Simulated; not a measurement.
**K+ + BrNa (KNaBr+): an exchange reaction of three atoms**

How does the energy of K+ + BrNa (the system K + BrNa), charge +1 change over two coordinates at once? A grid of runs gives the map.

Computed with an electronic-structure code. Level: RKS PBE0-D4/def2-SVPD.

### 1 The part K+ alone, at the geometry typed

Input file input.yaml:

```yaml
crystal:
  periodic: [false, false, false]
  atoms:
    - { symbol: K, position_ang: [0.0, 0.0, 0.0] }
total_charge: 1
basis:
  gaussian: { orbitals: def2-SVPD }
hamiltonian:
  xc: pbe0
```

Run with:

```
> dft run input.yaml --threads 1 --pin off --max-ram 2560MiB --backend cpu --events-out ev --progress --plain --runs-dir out
```

Log:

```text
Warning: RAYON_NUM_THREADS=1 ignored (pool sized by the plan → 1); use --threads N
Engine: dft, aarch64-unknown-linux-gnu
Functional definition: PBE0
  parameter a = 0.25
  parameter kappa = 0.804
  parameter beta = 0.06672455060314922
  exchange = (1 - a)*pbe_x(kappa = kappa, mu = beta*pi^2/3) + a*exact_x
  correlation = pbe_c(beta = beta)
165 factors; integrals over basis functions are off by at most 5.9e-5 eV
mean field evaluation 1: about -16313.2734 eV, gradient 5.2e-2 eV
mean field evaluation 2: about -16313.2734 eV, gradient 5.2e-2 eV
mean field evaluation 4: about -16313.2734 eV, gradient 4.8e-5 eV
mean field evaluation 8: about -16313.2734 eV, gradient 1.3e-6 eV
mean field -16313.27341852 eV, -599.5017405967 hartree, gradient 1.3e-6 eV, S^2 0.000000; 0 other end points of the search recorded, 0 dependent functions left out
reference -16313.27342750 eV, -599.5017409266 hartree; 9, 9 occupied and 18, 18 virtual orbitals, 165 factors
Total energy: -16313.27342750 eV, -599.5017409266 hartree
```

It took 0.39 s on 1 thread of Arm Neoverse V2, shared host; peak memory 0.074 GiB.

### 2 Reference run: NaBr, relaxed

Input file input.yaml:

```yaml
crystal:
  periodic: [false, false, false]
  atoms:
    - { symbol: Br, position_ang: [0.0, 0.0, 0.0] }
    - { symbol: Na, position_ang: [2.86, 0.0, 0.0] }
basis:
  gaussian: { orbitals: def2-SVPD }
hamiltonian:
  xc: pbe0
  dispersion: d4
output:
  forces: true
relax:
  f_tol: 0.003
  max_steps: 120
```

Run with:

```
> dft run input.yaml --threads 1 --pin off --max-ram 2560MiB --backend cpu --events-out ev --progress --plain --runs-dir out
```

Log (excerpt; [...] marks lines left out):

```text
Warning: RAYON_NUM_THREADS=1 ignored (pool sized by the plan → 1); use --threads N
[...]
Functional definition: PBE0
[...]
577 factors; integrals over basis functions are off by at most 2.6e-4 eV
[...]
mean field -74443.54379353 eV, -2735.7497747659 hartree, gradient 1.6e-5 eV, S^2 0.000000; 0 other end points of the search recorded, 0 dependent functions left out
[...]
reference -74443.54383248 eV, -2735.7497761973 hartree; 23, 23 occupied and 36, 36 virtual orbitals, 577 factors
relax step   1: F+E_penalty+E_count = -74443.55975384 eV  Δ(F+E_penalty+E_count) = +0.000e0 eV  max|allowed force component| = 1.045e0 eV/Å  Δτ_max = 0.0000 Å  (24 SCF iters, accepted)
[...]
relax step   5: F+E_penalty+E_count = -74443.76993332 eV  Δ(F+E_penalty+E_count) = -1.700e-3 eV  max|allowed force component| = 5.889e-2 eV/Å  Δτ_max = 0.0188 Å  (28 SCF iters, accepted)
[...]
relax step   6: F+E_penalty+E_count = -74443.77023652 eV  Δ(F+E_penalty+E_count) = -3.032e-4 eV  max|allowed force component| = 2.878e-3 eV/Å  Δτ_max = 0.0055 Å  (22 SCF iters, accepted)
577 factors; integrals over basis functions are off by at most 2.2e-4 eV
[...]
mean field -74443.75463891 eV, -2735.7575231906 hartree, gradient 2.5e-5 eV, S^2 0.000000; 1 other end points of the search recorded, 0 dependent functions left out
[...]
reference -74443.75467739 eV, -2735.7575246047 hartree; 23, 23 occupied and 36, 36 virtual orbitals, 577 factors
Total energy: -74443.77027500 eV, -2735.7580978063 hartree
Atom 0 at     0.165704     0.000000    -0.000000 Å, force     0.002878    -0.000000     0.000000 eV/Å
Atom 1 at     2.694296    -0.000000     0.000000 Å, force    -0.002878     0.000000     0.000000 eV/Å
Dipole moment:     1.902538     0.000000     0.000000 e Å
```

It took 10 s on 1 thread of Arm Neoverse V2, shared host; peak memory 0.11 GiB.

The steps of the relaxation: (the energy doesn't fall at every step)

```csv
step,energy from step 1 (eV),largest force component (eV/Å)
1,0.0000,1.0452
2,-0.1382,0.7268
3,-0.1110,1.2988
4,-0.2085,0.1445
5,-0.2102,0.0589
6,-0.2105,0.0029
```

The bond:

```csv
bond,before (Å),after (Å),change (Å)
Br1–Na2,2.860,2.529,-0.331
```

### 3 Setting up the map

- distance K1–Br2: 17 values from 2.584 to 4.984 Å
- distance Br2–Na3: 17 values from 2.288 to 4.688 Å

Nothing else is relaxed (the angle K1–Br2–Na3 is fixed at 180 degrees). Energies count from K with charge +1 far from the relaxed BrNa (each part in its own basis).

Of the runs on the grid, 3 are shown in the steps below; the others differ only in the two coordinates.

### 4 Grid point distance K1–Br2 = 2.980 Å, distance Br2–Na3 = 2.560 Å

Input file input.yaml:

```yaml
crystal:
  periodic: [false, false, false]
  atoms:
    - { symbol: K, position_ang: [-2.98, 0.0, 0.0] }
    - { symbol: Br, position_ang: [0.0, 0.0, 0.0] }
    - { symbol: Na, position_ang: [2.56, 0.0, 0.0] }
total_charge: 1
basis:
  gaussian: { orbitals: def2-SVPD }
hamiltonian:
  xc: pbe0
  dispersion: d4
output:
  forces: true
```

Run with:

```
> dft run input.yaml --threads 1 --pin off --max-ram 2560MiB --backend cpu --events-out ev --progress --plain --runs-dir out
```

Log (excerpt; [...] marks lines left out):

```text
Warning: RAYON_NUM_THREADS=1 ignored (pool sized by the plan → 1); use --threads N
[...]
Functional definition: PBE0
[...]
811 factors; integrals over basis functions are off by at most 6.2e-4 eV
[...]
mean field -90758.51828796 eV, -3335.3140287495 hartree, gradient 2.0e-5 eV, S^2 0.000000; 0 other end points of the search recorded, 0 dependent functions left out
[...]
reference -90758.51834965 eV, -3335.3140310164 hartree; 32, 32 occupied and 54, 54 virtual orbitals, 811 factors
Total energy: -90758.55815621 eV, -3335.3154938806 hartree
Atom 0 at    -2.980000     0.000000     0.000000 Å, force    -0.088378     0.000000    -0.000000 eV/Å
Atom 1 at     0.000000     0.000000     0.000000 Å, force    -0.160651    -0.000000     0.000000 eV/Å
Atom 2 at     2.560000     0.000000     0.000000 Å, force     0.249029     0.000000    -0.000000 eV/Å
Dipole moment:    -0.052271     0.000000     0.000000 e Å
```

Wall time 3.9 s (1 thread of Arm Neoverse V2, shared host); peak memory 0.17 GiB.

Energy on the map's scale: −146 kJ/mol.

### 5 Grid point distance K1–Br2 = 4.791 Å, distance Br2–Na3 = 4.306 Å

Input file input.yaml:

```yaml
crystal:
  periodic: [false, false, false]
  atoms:
    - { symbol: K, position_ang: [-4.791, 0.0, 0.0] }
    - { symbol: Br, position_ang: [0.0, 0.0, 0.0] }
    - { symbol: Na, position_ang: [4.306, 0.0, 0.0] }
total_charge: 1
basis:
  gaussian: { orbitals: def2-SVPD }
hamiltonian:
  xc: pbe0
  dispersion: d4
output:
  forces: true
```

Run with:

```
> dft run input.yaml --threads 1 --pin off --max-ram 2560MiB --backend cpu --events-out ev --progress --plain --runs-dir out
```

Log (excerpt; [...] marks lines left out):

```text
Warning: RAYON_NUM_THREADS=1 ignored (pool sized by the plan → 1); use --threads N
[...]
Functional definition: PBE0
[...]
811 factors; integrals over basis functions are off by at most 6.2e-4 eV
[...]
mean field -90756.41740852 eV, -3335.2368228540 hartree, gradient 6.8e-6 eV, S^2 0.000000; 0 other end points of the search recorded, 0 dependent functions left out
[...]
reference -90756.41747403 eV, -3335.2368252613 hartree; 32, 32 occupied and 54, 54 virtual orbitals, 811 factors
Total energy: -90756.49096197 eV, -3335.2395258935 hartree
Atom 0 at    -4.791000     0.000000     0.000000 Å, force     0.476550     0.000000    -0.000000 eV/Å
Atom 1 at     0.000000     0.000000     0.000000 Å, force     0.204184    -0.000000     0.000000 eV/Å
Atom 2 at     4.306000     0.000000     0.000000 Å, force    -0.680733     0.000000     0.000000 eV/Å
Dipole moment:     0.047427     0.000000     0.000000 e Å
```

It took 4 s on 1 thread of Arm Neoverse V2, shared host; peak memory 0.17 GiB.

On the map this point reads 53 kJ/mol.

### 6 Grid point distance K1–Br2 = 2.856 Å, distance Br2–Na3 = 2.560 Å

Input file input.yaml:

```yaml
crystal:
  periodic: [false, false, false]
  atoms:
    - { symbol: K, position_ang: [-2.856, 0.0, 0.0] }
    - { symbol: Br, position_ang: [0.0, 0.0, 0.0] }
    - { symbol: Na, position_ang: [2.56, 0.0, 0.0] }
total_charge: 1
basis:
  gaussian: { orbitals: def2-SVPD }
hamiltonian:
  xc: pbe0
  dispersion: d4
output:
  forces: true
```

Run with:

```
> dft run input.yaml --threads 1 --pin off --max-ram 2560MiB --backend cpu --events-out ev --progress --plain --runs-dir out
```

Log (excerpt; [...] marks lines left out):

```text
Warning: RAYON_NUM_THREADS=1 ignored (pool sized by the plan → 1); use --threads N
[...]
Functional definition: PBE0
[...]
811 factors; integrals over basis functions are off by at most 6.1e-4 eV
[...]
mean field -90758.48242504 eV, -3335.3127108113 hartree, gradient 1.9e-5 eV, S^2 0.000000; 0 other end points of the search recorded, 0 dependent functions left out
[...]
reference -90758.48248056 eV, -3335.3127128515 hartree; 32, 32 occupied and 54, 54 virtual orbitals, 811 factors
Total energy: -90758.52278535 eV, -3335.3141940252 hartree
Atom 0 at    -2.856000     0.000000     0.000000 Å, force    -0.514967    -0.000000     0.000000 eV/Å
Atom 1 at     0.000000     0.000000     0.000000 Å, force     0.246075     0.000000     0.000000 eV/Å
Atom 2 at     2.560000     0.000000     0.000000 Å, force     0.268892    -0.000000     0.000000 eV/Å
Dipole moment:     0.046745     0.000000    -0.000000 e Å
```

Run time: 4 s. Hardware: 1 thread of Arm Neoverse V2, shared host; peak memory 0.17 GiB.

Energy on the map's scale: −143 kJ/mol.

### 7 Energy over the grid

289 points were computed. Energies in kJ/mol, from K with charge +1 far from the relaxed BrNa (each part in its own basis); the table lists every other line.

| distance Br2–Na3 (Å) ↓, distance K1–Br2 (Å) → | 2.584 | 2.745 | 2.980 | 3.255 | 3.559 | 3.887 | 4.235 | 4.602 | 4.984 |
| --- | --- | --- | --- | --- | --- | --- | --- | --- | --- |
| 4.688 | 1 | −23 | −29 | −18 | 2 | 23 | 45 | 66 | 85 |
| 4.306 | −15 | −39 | −46 | −36 | −17 | 3 | 24 | 44 | 62 |
| 3.939 | −34 | −58 | −67 | −57 | −39 | −21 | −1 | 18 | 35 |
| 3.591 | −56 | −81 | −90 | −81 | −64 | −48 | −29 | −11 | 5 |
| 3.263 | −77 | −102 | −112 | −105 | −89 | −74 | −56 | −39 | −25 |
| 2.959 | −97 | −122 | −133 | −127 | −113 | −99 | −82 | −67 | −53 |
| 2.684 | −108 | −135 | −146 | −141 | −128 | −115 | −100 | −85 | −72 |
| 2.449 | −101 | −128 | −140 | −136 | −124 | −112 | −97 | −83 | −71 |
| 2.288 | −74 | −102 | −116 | −112 | −100 | −88 | −74 | −60 | −49 |

The largest force on an atom (eV/Å) at each point:

```csv
"distance Br2–Na3 (Å) ↓, distance K1–Br2 (Å) →",2.584,2.745,2.980,3.255,3.559,3.887,4.235,4.602,4.984
4.688,2.68,1.29,0.41,0.62,0.70,0.65,0.64,0.55,0.57
4.306,2.80,1.42,0.52,0.58,0.66,0.61,0.64,0.67,0.69
3.939,2.93,1.56,0.63,0.66,0.70,0.74,0.77,0.80,0.83
3.591,3.03,1.68,0.73,0.76,0.80,0.85,0.88,0.91,0.94
3.263,3.02,1.68,0.70,0.74,0.78,0.82,0.86,0.91,0.94
2.959,3.02,1.69,0.71,0.72,0.76,0.81,0.85,0.88,0.91
2.684,2.58,1.26,0.29,0.37,0.45,0.42,0.45,0.40,0.43
2.449,2.49,1.12,0.89,1.20,1.26,1.19,1.20,1.11,1.01
2.288,2.56,2.50,2.43,2.72,2.78,2.72,2.74,2.66,2.57
```

### 8 Results

| quantity | value |
| --- | --- |
| lowest point | distance K1–Br2 = 2.980 Å, distance Br2–Na3 = 2.560 Å, −146 kJ/mol |
| highest computed point | distance K1–Br2 = 4.984 Å, distance Br2–Na3 = 4.688 Å, 231 kJ/mol above the lowest |
| largest force on an atom (eV/Å) | 0.23 at distance K1–Br2 = 3.113 Å, distance Br2–Na3 = 2.684 Å to 3.07 at distance K1–Br2 = 2.584 Å, distance Br2–Na3 = 3.107 Å; 0.25 at the lowest point |
| time for the whole task | 26 min on 1 thread, shared host |

In words: The lowest computed point is at distance K1–Br2 = 2.980 Å, distance Br2–Na3 = 2.560 Å, −146 kJ/mol from K with charge +1 far from the relaxed BrNa (each part in its own basis). No other kind of well shows on this grid. The highest computed point, distance K1–Br2 = 4.984 Å, distance Br2–Na3 = 4.688 Å, lies 231 kJ/mol above the lowest. Round the minimum the two coordinates are nearly uncoupled. 
